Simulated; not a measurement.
# NaTaSe2: a trial structure relaxed, part 3 of 4

The task: take a trial cell of NaTaSe2 to zero force and stress.

DFT PBE, scalar-relativistic, plane waves, PAW.

## 5. Relaxation on the finer mesh

The end of the coarse run is made exact in the group found at a tolerance of 0.06 Å and reduced to its primitive cell.

The input, input.yaml:

```yaml
crystal:
  lattice:
    - [3.5446371704, 0.0, 0.0]
    - [-1.7723185852, 3.0697458368, 0.0]
    - [0.0, 0.0, 15.157331241]
  atoms:
    - { symbol: Na, position: [0.0, 0.0, 0.0] }
    - { symbol: Na, position: [0.0, 0.0, 0.5] }
    - { symbol: Ta, position: [0.0, 0.0, 0.25] }
    - { symbol: Ta, position: [0.0, 0.0, 0.75] }
    - { symbol: Se, position: [0.3333333333, 0.6666666667, 0.1409771418] }
    - { symbol: Se, position: [0.6666666667, 0.3333333333, 0.6409771418] }
    - { symbol: Se, position: [0.3333333333, 0.6666666667, 0.3590228582] }
    - { symbol: Se, position: [0.6666666667, 0.3333333333, 0.8590228582] }
basis:
  ecutwfc: 420
kpoints:
  mp_grid: { grid: [12, 12, 4] }
hamiltonian:
  xc: pbe
scf:
  occupations: { method: gaussian, width: 0.02 }
output:
  forces: true
  stress: true
  eigenvalues: true
  write_density: true
  write_potential: true
  elf: true
  volumetric_format: npy
relax:
  adjacent_minimum: "off"
  f_tol: 0.01
  max_steps: 80
  cell: { stress_tol: 0.05 }
```

On the command line:

```console
$ dft run input.yaml --threads 1 --pin off --max-ram 2048MiB --backend cpu --events-out ev --progress --plain --runs-dir out
```

The log of the run:

```text
Warning: RAYON_NUM_THREADS=1 ignored (pool sized by the plan → 1); use --threads N
Engine: dft, aarch64-unknown-linux-gnu
Pseudopotentials: kind: paw
Pseudopotential: Na, paw, valence charge 9, recommended cutoff 420 eV (normal), Na.paw
Pseudopotential: Ta, paw, valence charge 13, recommended cutoff 420 eV (normal), Ta.paw
Pseudopotential: Se, paw, valence charge 16, recommended cutoff 420 eV (normal), Se.paw
Functional definition: PBE
  parameter kappa = 0.804
  parameter beta = 0.06672455060314922
  exchange = pbe_x(kappa = kappa, mu = beta*pi^2/3)
  correlation = pbe_c(beta = beta)
Crystal: 8 atoms, lattice volume = 164.929 Å³
Basis set: ecut = 420 eV, 3189 PW (Γ), exchange–correlation on 48×48×216 points (8 copies of the dense FFT grid, shifted against one another)
Bands: 65, of which v1, the nominal top of the filled ones, is band 54 counted from 1 (53 counted from 0)
Symmetry: 24 space group operations
Space group: P63/mmc (ITA 194), of the structure as read, at distance tolerance 5.5e-5 Å
k-points: 57 of 576
Non-local potential: Na, projectors of the file, l = 0: 3, l = 1: 2, l = 2: 1
Non-local potential: Ta, projectors of the file, l = 0: 3, l = 1: 2, l = 2: 2, l = 3: 1
Non-local potential: Se, projectors of the file, l = 0: 2, l = 1: 2, l = 2: 3, l = 3: 1
PAW form: soft (Blöchl's): semilocal exchange-correlation on the pseudo side does not see the compensation charge
PAW one-centre angular grid: Na, 110 points (default); XC on 64 Gauss nodes
PAW one-centre angular grid: Ta, 590 points (default); XC on 64 Gauss nodes
PAW one-centre angular grid: Se, 590 points (default); XC on 64 Gauss nodes
Initial density: superposition of atomic densities (neutral atoms: chi_scale 0, normalization atom), corrected by the library's trained network
Initial wavefunctions: pseudopotential atomic-orbital guess
Functional: x = pbe(κ = 0.804, μ = 0.2195149727645171), c = pbe(β = 0.06672455060314922)
SCF iter   1: F=—  HF=-44721.127498 eV  |F-HF|=—  |Δ(HF+E_count)|=         —  Δρ=3.23e-3  dr2=7.54e-3  ethr=1.77e-3  ⟨swp⟩=6.1  Hψ=14212  notcnv=0
preconditioner: auto → Resta (q_TF=auto, 2.542 Å⁻¹)  ε∞=5.0  [insulator: Δε(μ)=0.451 eV  Ē_g=8.664 eV  σ=0.020 eV  W_gap=1.00  n_scr=54 (ndim 8)  ℏωp=17.3 eV  f_vac=0.065  D(μ)=0.00/eV (n_scr^D=0)  ε∞_Penn≈5.0]
SCF iter   2: F=—  HF=-44721.132717 eV  |F-HF|=—  |Δ(HF+E_count)|=   5.22e-3  Δρ=1.75e-3  dr2=1.87e-3  ethr=6.98e-6  ⟨swp⟩=2.0  Hψ=6910  notcnv=0  defer=220
SCF iter   3: F=—  HF=-44721.135530 eV  |F-HF|=—  |Δ(HF+E_count)|=   2.81e-3  Δρ=4.93e-4  dr2=3.57e-4  ethr=1.73e-6  ⟨swp⟩=2.0  Hψ=4758  notcnv=0  defer=220
SCF iter   4: F=—  HF=-44721.135672 eV  |F-HF|=—  |Δ(HF+E_count)|=   1.42e-4  Δρ=7.36e-5  dr2=8.54e-6  ethr=3.31e-7  ⟨swp⟩=2.0  Hψ=4496  notcnv=0  defer=220
SCF iter   5: F=—  HF=-44721.135688 eV  |F-HF|=—  |Δ(HF+E_count)|=   1.61e-5  Δρ=2.44e-5  dr2=9.58e-7  ethr=7.91e-9  ⟨swp⟩=2.0  Hψ=6334  notcnv=0  defer=220
SCF iter   6: F=—  HF=-44721.135688 eV  |F-HF|=—  |Δ(HF+E_count)|=   2.74e-7  Δρ=9.21e-6  dr2=1.35e-7  ethr=8.87e-10  ⟨swp⟩=2.0  Hψ=6335  notcnv=0  defer=220
SCF iter   7: F=-44721.135689 eV  HF=-44721.135689 eV  |F-HF|=7.36e-9  |Δ(HF+E_count)|=   1.08e-7  Δρ=2.72e-6  dr2=1.07e-8  ethr=9.26e-11  ⟨swp⟩=11.1  Hψ=22798  notcnv=0
SCF 1 converged in 7 iterations: F = -44721.135689 eV  dr2 = 1.07e-8
relax step   1: F+E_penalty+E_count = -44721.13568853 eV  Δ(F+E_penalty+E_count) = +0.000e0 eV  max|allowed force component| = 9.503e-3 eV/Å  Δτ_max = 0.0000 Å  P = -0.042 GPa  Ω = 164.929 Å³  (7 SCF iters, dr2 threshold 1.00e-7 eV, accepted)
Crystal: 8 atoms, lattice volume = 165.124 Å³
Basis set: ecut = 420 eV, 3177 PW (Γ), exchange–correlation on 48×48×216 points (8 copies of the dense FFT grid, shifted against one another)
Initial density: handed on by an earlier stage of this run
Initial wavefunctions: those handed on with the density
iter 1 solved again at ethr=1.16e-6 eV; its pass at ethr=3.10e-3 eV (dr2=1.26e-3 eV) is discarded
SCF iter   1: F=—  HF=-44721.136356 eV  |F-HF|=—  |Δ(HF+E_count)|=         —  Δρ=6.35e-4  dr2=1.27e-3  ethr=1.16e-6  ⟨swp⟩=2.8  Hψ=16418  notcnv=0
preconditioner: auto → Resta (q_TF=auto, 2.542 Å⁻¹)  ε∞=5.0  [insulator: Δε(μ)=0.473 eV  Ē_g=8.685 eV  σ=0.020 eV  W_gap=1.00  n_scr=54 (ndim 8)  ℏωp=17.3 eV  f_vac=0.063  D(μ)=0.00/eV (n_scr^D=0)  ε∞_Penn≈5.0]
SCF iter   2: F=—  HF=-44721.136139 eV  |F-HF|=—  |Δ(HF+E_count)|=   2.16e-4  Δρ=3.44e-4  dr2=2.42e-4  ethr=1.16e-6  ⟨swp⟩=2.0  Hψ=4046  notcnv=0
SCF iter   3: F=—  HF=-44721.136104 eV  |F-HF|=—  |Δ(HF+E_count)|=   3.56e-5  Δρ=1.08e-4  dr2=5.03e-5  ethr=2.24e-7  ⟨swp⟩=2.0  Hψ=4511  notcnv=0
SCF iter   4: F=—  HF=-44721.136096 eV  |F-HF|=—  |Δ(HF+E_count)|=   8.06e-6  Δρ=3.47e-5  dr2=2.03e-6  ethr=4.66e-8  ⟨swp⟩=2.8  Hψ=6273  notcnv=0
SCF iter   5: F=-44721.136096 eV  HF=-44721.136096 eV  |F-HF|=3.03e-9  |Δ(HF+E_count)|=   2.20e-7  Δρ=1.19e-5  dr2=2.33e-7  ethr=4.25e-10  ⟨swp⟩=10.0  Hψ=31821  notcnv=0
SCF 2 converged in 5 iterations: F = -44721.136096 eV  dr2 = 2.33e-7
relax step   2: F+E_penalty+E_count = -44721.13609588 eV  Δ(F+E_penalty+E_count) = -4.074e-4 eV  max|allowed force component| = 5.241e-2 eV/Å  Δτ_max = 0.0016 Å  P = -0.079 GPa  Ω = 165.124 Å³  energy of the carried Pulay correction = -1.943e-5 eV  (5 SCF iters, dr2 threshold 4.59e-7 eV, accepted)
Crystal: 8 atoms, lattice volume = 164.387 Å³
Basis set: ecut = 420 eV, 3165 PW (Γ), exchange–correlation on 48×48×216 points (8 copies of the dense FFT grid, shifted against one another)
iter 1 solved again at ethr=1.39e-6 eV; its pass at ethr=3.10e-3 eV (dr2=1.50e-3 eV) is discarded
SCF iter   1: F=—  HF=-44721.137589 eV  |F-HF|=—  |Δ(HF+E_count)|=         —  Δρ=6.92e-4  dr2=1.69e-3  ethr=1.39e-6  ⟨swp⟩=2.1  Hψ=15344  notcnv=0
preconditioner: auto → Resta (q_TF=auto, 2.544 Å⁻¹)  ε∞=5.0  [insulator: Δε(μ)=0.479 eV  Ē_g=8.689 eV  σ=0.020 eV  W_gap=1.00  n_scr=54 (ndim 8)  ℏωp=17.4 eV  f_vac=0.061  D(μ)=0.00/eV (n_scr^D=0)  ε∞_Penn≈5.0]
SCF iter   2: F=—  HF=-44721.137271 eV  |F-HF|=—  |Δ(HF+E_count)|=   3.19e-4  Δρ=3.37e-4  dr2=1.66e-4  ethr=1.39e-6  ⟨swp⟩=2.0  Hψ=4501  notcnv=0
SCF iter   3: F=—  HF=-44721.137245 eV  |F-HF|=—  |Δ(HF+E_count)|=   2.54e-5  Δρ=1.21e-4  dr2=2.63e-5  ethr=1.54e-7  ⟨swp⟩=2.0  Hψ=4503  notcnv=0
SCF iter   4: F=—  HF=-44721.137242 eV  |F-HF|=—  |Δ(HF+E_count)|=   3.09e-6  Δρ=3.58e-5  dr2=2.22e-6  ethr=2.44e-8  ⟨swp⟩=2.0  Hψ=6547  notcnv=0
SCF iter   5: F=—  HF=-44721.137242 eV  |F-HF|=—  |Δ(HF+E_count)|=   1.47e-7  Δρ=1.16e-5  dr2=2.35e-7  ethr=2.05e-9  ⟨swp⟩=2.0  Hψ=6555  notcnv=0
SCF iter   6: F=-44721.137242 eV  HF=-44721.137242 eV  |F-HF|=7.09e-9  |Δ(HF+E_count)|=   2.40e-8  Δρ=3.36e-6  dr2=3.32e-8  ethr=1.59e-10  ⟨swp⟩=8.1  Hψ=23169  notcnv=0
SCF 3 converged in 6 iterations: F = -44721.137242 eV  dr2 = 3.32e-8
relax step   3: F+E_penalty+E_count = -44721.13724211 eV  Δ(F+E_penalty+E_count) = -1.146e-3 eV  max|allowed force component| = 2.280e-2 eV/Å  Δτ_max = 0.0070 Å  P = +0.028 GPa  Ω = 164.387 Å³  energy of the carried Pulay correction = +7.232e-5 eV  (6 SCF iters, dr2 threshold 1.72e-7 eV, accepted)
Crystal: 8 atoms, lattice volume = 164.609 Å³
iter 1 solved again at ethr=1.18e-7 eV; its pass at ethr=3.10e-3 eV (dr2=1.27e-4 eV) is discarded
SCF iter   1: F=—  HF=-44721.137385 eV  |F-HF|=—  |Δ(HF+E_count)|=         —  Δρ=2.63e-4  dr2=1.29e-4  ethr=1.18e-7  ⟨swp⟩=2.2  Hψ=14574  notcnv=0
preconditioner: auto → Resta (q_TF=auto, 2.543 Å⁻¹)  ε∞=5.0  [insulator: Δε(μ)=0.475 eV  Ē_g=8.689 eV  σ=0.020 eV  W_gap=1.00  n_scr=54 (ndim 8)  ℏωp=17.4 eV  f_vac=0.062  D(μ)=0.00/eV (n_scr^D=0)  ε∞_Penn≈5.0]
SCF iter   2: F=—  HF=-44721.137362 eV  |F-HF|=—  |Δ(HF+E_count)|=   2.32e-5  Δρ=1.29e-4  dr2=1.65e-5  ethr=1.18e-7  ⟨swp⟩=2.0  Hψ=4431  notcnv=0
SCF iter   3: F=—  HF=-44721.137367 eV  |F-HF|=—  |Δ(HF+E_count)|=   5.33e-6  Δρ=3.71e-5  dr2=1.82e-6  ethr=1.52e-8  ⟨swp⟩=2.9  Hψ=6417  notcnv=0
SCF iter   4: F=—  HF=-44721.137368 eV  |F-HF|=—  |Δ(HF+E_count)|=   1.56e-7  Δρ=1.20e-5  dr2=2.10e-7  ethr=1.69e-9  ⟨swp⟩=2.0  Hψ=6555  notcnv=0
SCF iter   5: F=-44721.137368 eV  HF=-44721.137368 eV  |F-HF|=4.85e-9  |Δ(HF+E_count)|=   7.43e-8  Δρ=3.19e-6  dr2=1.72e-8  ethr=3.01e-11  ⟨swp⟩=7.1  Hψ=22019  notcnv=0
SCF 4 converged in 5 iterations: F = -44721.137368 eV  dr2 = 1.72e-8
relax step   4: F+E_penalty+E_count = -44721.13736764 eV  Δ(F+E_penalty+E_count) = -1.255e-4 eV  max|allowed force component| = 9.503e-4 eV/Å  Δτ_max = 0.0030 Å  P = +0.009 GPa  Ω = 164.609 Å³  energy of the carried Pulay correction = +4.395e-5 eV  (5 SCF iters, dr2 threshold 3.25e-8 eV, accepted)
Initial wavefunctions: pseudopotential atomic-orbital guess (no wavefunctions were taken with the density)
iter 1 solved again at ethr=6.12e-9 eV; its pass at ethr=3.10e-3 eV (dr2=6.61e-6 eV) is discarded
SCF iter   1: F=—  HF=-44721.137319 eV  |F-HF|=—  |Δ(HF+E_count)|=         —  Δρ=7.10e-6  dr2=2.49e-8  ethr=6.12e-9  ⟨swp⟩=3.5  Hψ=25370  notcnv=0
SCF iter   2: F=—  HF=-44721.137332 eV  |F-HF|=—  |Δ(HF+E_count)|=   1.34e-5  Δρ=3.91e-6  dr2=1.01e-8  ethr=2.31e-11  ⟨swp⟩=2.0  Hψ=6754  notcnv=0
SCF iter   3: F=—  HF=-44721.137332 eV  |F-HF|=—  |Δ(HF+E_count)|=   8.03e-9  Δρ=1.50e-6  dr2=3.04e-9  ethr=9.39e-12  ⟨swp⟩=2.0  Hψ=4290  notcnv=0
SCF iter   4: F=—  HF=-44721.137332 eV  |F-HF|=—  |Δ(HF+E_count)|=   2.51e-9  Δρ=4.07e-7  dr2=4.03e-10  ethr=2.82e-12  ⟨swp⟩=2.0  Hψ=4515  notcnv=0
SCF iter   5: F=—  HF=-44721.137332 eV  |F-HF|=—  |Δ(HF+E_count)|=  1.89e-10  Δρ=1.93e-7  dr2=8.08e-11  ethr=1.00e-12  ⟨swp⟩=2.0  Hψ=4309  notcnv=0
SCF iter   6: F=-44721.137332 eV  HF=-44721.137332 eV  |F-HF|=1.46e-11  |Δ(HF+E_count)|=  4.37e-11  Δρ=4.86e-8  dr2=3.13e-12  ethr=1.00e-12  ⟨swp⟩=5.0  Hψ=14192  notcnv=0
SCF 5 converged in 6 iterations: F = -44721.137332 eV  dr2 = 3.13e-12
relax step   5: F+E_penalty+E_count = -44721.13733231 eV  Δ(F+E_penalty+E_count) = +3.533e-5 eV  max|allowed force component| = 9.154e-4 eV/Å  Δτ_max = 0.0000 Å  P = +0.009 GPa  Ω = 164.609 Å³  stress off target by 1.39e-2 GPa  SCF on the basis re-selected at this cell (its energy is not comparable with the rows above)  (6 SCF iters)
basis re-selected at this cell: Δ(F+E_penalty+E_count) = +3.533e-5 eV, ΔP = -0.000 GPa vs the last step (what re-selecting the basis moved, of the pressure what is left beyond the Pulay correction that the steps carried, after the strain that the cell walked since its last selection, with what the two solves' SCF thresholds leave and, on support functions, any second-order correction that the steps lacked; it is no measure of the basis error at this ecutwfc). This SCF's stress stands 1.39e-2 GPa from its target on what of the cell is left free (relax.cell.stress_tol is 5.00e-2 GPa) and its largest allowed force component is 9.15e-4 eV/Å (relax.f_tol is 1.00e-2 eV/Å): within both
SCF converged after 6 iterations
Free energy (F): -44721.137332 eV
Harris-Foulkes:  -44721.137332 eV  (|F-HF|=1.46e-11)
Internal energy: -44721.137332 eV  (E = F + TS)
E sigma→0 (E₀):  -44721.137332 eV
Fermi energy:    11.584153 eV
--- Per-component energies (eV) ---
  E_band       = -2129.975776
  E_kinetic    = 1453.800811
  E_local      = -13708.726613  (includes V_loc(G=0)·N_el)
  E_nonlocal   = -2125.359306
  E_hartree    = 6292.848550
  E_xc         = -935.854887
  E_vxc        = -906.816774  (∫ρ·V_xc dr)
  E_paw        = -24964.143412  (= ΣΔE_a)
  E_vpaw       = 571.431014  (= ΣTr[D̂ρ^β])
  E_aug_tail   = -0.002112  (compensation charges beyond the density's cutoff)
  E_ewald      = -10733.700364
  E_smearing   = -0.000000  (= −TS)
  E_closure    = 0.000000  (closes the sum)
  Σ components = -44721.137332   (vs F -44721.137332, Δ=0.00e0)
--- Forces (eV/Å), atoms counted from 1 ---
  atom   1  Na    -0.00000000     0.00000000     0.00000000
  atom   2  Na     0.00000000     0.00000000    -0.00000000
  atom   3  Ta    -0.00000000    -0.00000000     0.00000000
  atom   4  Ta     0.00000000     0.00000000    -0.00000000
  atom   5  Se     0.00000000    -0.00000000    -0.00091537
  atom   6  Se     0.00000000     0.00000000    -0.00091537
  atom   7  Se    -0.00000000    -0.00000000     0.00091537
  atom   8  Se     0.00000000     0.00000000     0.00091537
  max |Σ_I F_I| component: 9.25e-18 eV/Å
--- Stress (GPa, compression-positive) ---
        0.006532       0.000000      -0.000000
        0.000000       0.006532       0.000000
       -0.000000       0.000000       0.013938
  P = ⅓ Tr σ = 0.0090 GPa (0.090 kbar)
--- Band table (eV; the first three rows and the last of 57) ---
  k-point 0: bands = ["-57.3161", "-57.3161", "-41.7747", "-41.7747", "-36.9139", "-36.9139", "-36.9139", "-36.9139", "-36.9131", "-36.9131", "-36.9131", "-36.9131", "-36.9070", "-36.9070", "-36.9070", "-36.9070", "-36.9067", "-36.9067", "-36.9067", "-36.9067", "-36.9060", "-36.9060", "-36.9037", "-36.9037", "-23.8365", "-23.8365", "-23.7491", "-23.7491", "-23.7490", "-23.7490", "-13.6919", "-13.6919", "-13.6919", "-13.6919", "-13.6783", "-13.6780", "-3.7434", "-3.6677", "-2.7319", "-2.6113", "4.3243", "4.8928", "7.1141", "8.3648", "8.3648", "8.3792", "8.3792", "8.6100", "9.2291", "9.2291", "9.2511", "9.2511", "10.3614", "11.3475", "13.1639", "13.3238", "13.3238", "13.3647", "13.3647", "13.3902", "13.3902", "13.4296", "13.4296", "14.4039", "14.9159"]
  k-point 1: bands = ["-57.3161", "-57.3161", "-41.7747", "-41.7747", "-36.9139", "-36.9139", "-36.9139", "-36.9139", "-36.9131", "-36.9131", "-36.9131", "-36.9131", "-36.9070", "-36.9070", "-36.9070", "-36.9070", "-36.9067", "-36.9067", "-36.9067", "-36.9067", "-36.9060", "-36.9060", "-36.9037", "-36.9037", "-23.8365", "-23.8365", "-23.7491", "-23.7491", "-23.7490", "-23.7490", "-13.6919", "-13.6919", "-13.6919", "-13.6919", "-13.6783", "-13.6781", "-3.7333", "-3.6798", "-2.7132", "-2.6281", "4.3907", "4.7853", "7.3129", "8.3287", "8.3669", "8.3669", "8.3770", "8.3770", "9.2324", "9.2324", "9.2479", "9.2479", "10.5980", "11.2605", "13.2594", "13.3275", "13.3275", "13.3536", "13.3536", "13.4012", "13.4012", "13.4261", "13.4261", "14.0264", "15.2435"]
  k-point 2: bands = ["-57.3161", "-57.3161", "-41.7747", "-41.7747", "-36.9139", "-36.9139", "-36.9139", "-36.9139", "-36.9131", "-36.9131", "-36.9131", "-36.9131", "-36.9070", "-36.9070", "-36.9070", "-36.9070", "-36.9067", "-36.9067", "-36.9067", "-36.9067", "-36.9060", "-36.9060", "-36.9037", "-36.9037", "-23.8365", "-23.8365", "-23.7490", "-23.7490", "-23.7490", "-23.7490", "-13.6919", "-13.6919", "-13.6919", "-13.6919", "-13.6782", "-13.6782", "-3.7075", "-3.7075", "-2.6698", "-2.6698", "4.5691", "4.5691", "7.7895", "7.7895", "8.3719", "8.3719", "8.3719", "8.3719", "9.2402", "9.2402", "9.2402", "9.2402", "10.9928", "10.9928", "13.3382", "13.3382", "13.3382", "13.3382", "13.4161", "13.4161", "13.4161", "13.4161", "13.5567", "13.5567", "15.6213"]
  k-point 56: bands = ["-57.3102", "-57.3102", "-41.7717", "-41.7717", "-36.9138", "-36.9138", "-36.9137", "-36.9137", "-36.9129", "-36.9129", "-36.9129", "-36.9129", "-36.9066", "-36.9066", "-36.9065", "-36.9065", "-36.9063", "-36.9063", "-36.9063", "-36.9063", "-36.9052", "-36.9052", "-36.9027", "-36.9027", "-23.8668", "-23.8668", "-23.8436", "-23.8436", "-23.8001", "-23.8001", "-13.7269", "-13.7269", "-13.7269", "-13.7269", "-13.6649", "-13.6649", "-2.1883", "-2.1883", "-1.9491", "-1.9491", "5.6124", "5.6124", "5.7971", "5.7971", "6.4730", "6.4730", "6.5103", "6.5103", "7.2112", "7.2112", "8.0738", "8.0738", "11.2013", "11.2013", "12.5109", "12.5109", "13.1347", "13.1347", "14.4068", "14.4068", "14.6550", "14.6550", "15.2826", "15.2826", "15.8172"]
--- Relaxed structure (4 steps of the walk, 4 accepted, 1 SCFs on fresh bases) ---
  F+E_penalty+E_count = -44721.13733231 eV   max|allowed force component| = 9.154e-4 eV/Å   (the final SCF, on the basis selected at the relaxed cell)
  cell:  # Å, volume = 164.6086 Å³
    - [3.5512750828715376, 3.9834857566887884e-33, -2.5519205628787548e-33]
    - [-1.7756375414357688, 3.0754944375934388, 4.096890376034361e-33]
    - [-1.0823627186959838e-32, 1.392876613403848e-32, 15.071390654244809]
  atoms:
    - { symbol: Na, position: [-4.638613779937779e-34, 6.32292175078627e-35, 8.941235723218735e-21] }
    - { symbol: Na, position: [-5.015456557923662e-34, 5.407977001318497e-35, 0.5000000000000001] }
    - { symbol: Ta, position: [-1.5097004156436932e-33, -5.354060614296272e-34, 0.25000000000000006] }
    - { symbol: Ta, position: [-2.206004366822882e-34, 5.938971721991747e-34, 0.7500000000000001] }
    - { symbol: Se, position: [0.3333333333333333, 0.6666666666666667, 0.14060477006645059] }
    - { symbol: Se, position: [0.6666666666666666, 0.33333333333333326, 0.6406047700664507] }
    - { symbol: Se, position: [0.3333333333333333, 0.6666666666666667, 0.3593952299335495] }
    - { symbol: Se, position: [0.6666666666666666, 0.33333333333333326, 0.8593952299335496] }
```

Wall time 3.5 min (1 thread of Arm Neoverse V1, shared host); peak memory 0.71 GiB.

Relaxation path:

```csv
step,E - E(step 1) (eV/cell),largest force component (eV/Å),pressure (GPa),volume (Å³)
1,0.0000,0.0095,-0.04,164.93
2,-0.0004,0.0524,-0.08,165.12
3,-0.0016,0.0228,0.03,164.39
4,-0.0017,0.0009,0.01,164.61
5,-0.0016,0.0009,0.01,164.61
```

Step 1 is the start. Step 5 repeats the geometry before it on a plane-wave basis chosen anew for that cell, so its energy need not be comparable with the rows above.

|  | before | after | change |
| --- | --- | --- | --- |
| a (Å) | 3.545 | 3.551 | +0.2 % |
| b (Å) | 3.545 | 3.551 | +0.2 % |
| c (Å) | 15.157 | 15.071 | -0.6 % |
| volume (Å³/atom) | 20.62 | 20.58 | -0.2 % |
| shortest distance (Å) | 2.630 | 2.631 | 0.0 % |
| space group (0.01 Å) | P6_3/mmc | P6_3/mmc | same |

The run keeps the 24 symmetry operations of the start, so it could not have lowered the symmetry.

Density in a lattice plane of the grid's cell (edges 3.55 and 15.07 Å, at 0.000 of the third edge), which holds Na and Ta.

Ten even steps from '0' (0.03 e/Å³) to '9' (20.73 e/Å³):
```
000000
000000
000000
100000
110001
100000
000000
000000
000000
910001
000000
000000
000000
100000
110001
100000
000000
000000
000000
910001
```
Columns run along the first of these edges and rows up along the second, over one cell in 6 and 20 even steps from the bottom left corner. Atoms in the plane (fractional): Na at (1.00, 0.00), Na at (1.00, 0.50), Ta at (1.00, 0.25), Ta at (1.00, 0.75).

ELF in the same plane.

Values, 12 rows by 6 columns:
```
0.03 0.08 0.53 0.69 0.53 0.08
0.21 0.26 0.65 0.69 0.65 0.26
0.00 0.75 0.16 0.33 0.16 0.75
0.21 0.26 0.65 0.69 0.65 0.26
0.03 0.08 0.53 0.69 0.53 0.08
0.14 0.63 0.02 0.05 0.02 0.63
0.03 0.08 0.53 0.69 0.53 0.08
0.21 0.26 0.65 0.69 0.65 0.26
0.00 0.75 0.16 0.33 0.16 0.75
0.21 0.26 0.65 0.69 0.65 0.26
0.03 0.08 0.53 0.69 0.53 0.08
0.14 0.63 0.02 0.05 0.02 0.63
```
Columns run along the first of these edges and rows up along the second, over one cell in 6 and 12 even steps from the bottom left corner. Atoms in the plane (fractional): Na at (1.00, 0.00), Na at (1.00, 0.50), Ta at (1.00, 0.25), Ta at (1.00, 0.75).

Both are smooth fields of the valence electrons: close to the nuclei they are not physical.

Maxima of ELF outside the ion cores: 0.86 beside Se, off the lines to its neighbours, 0.9 Å from Se; 0.82 on the Se–Ta line, 0.9 Å from Se; 0.60 between the atoms, 2.1 Å from Ta.

[end of part 3 of 4]
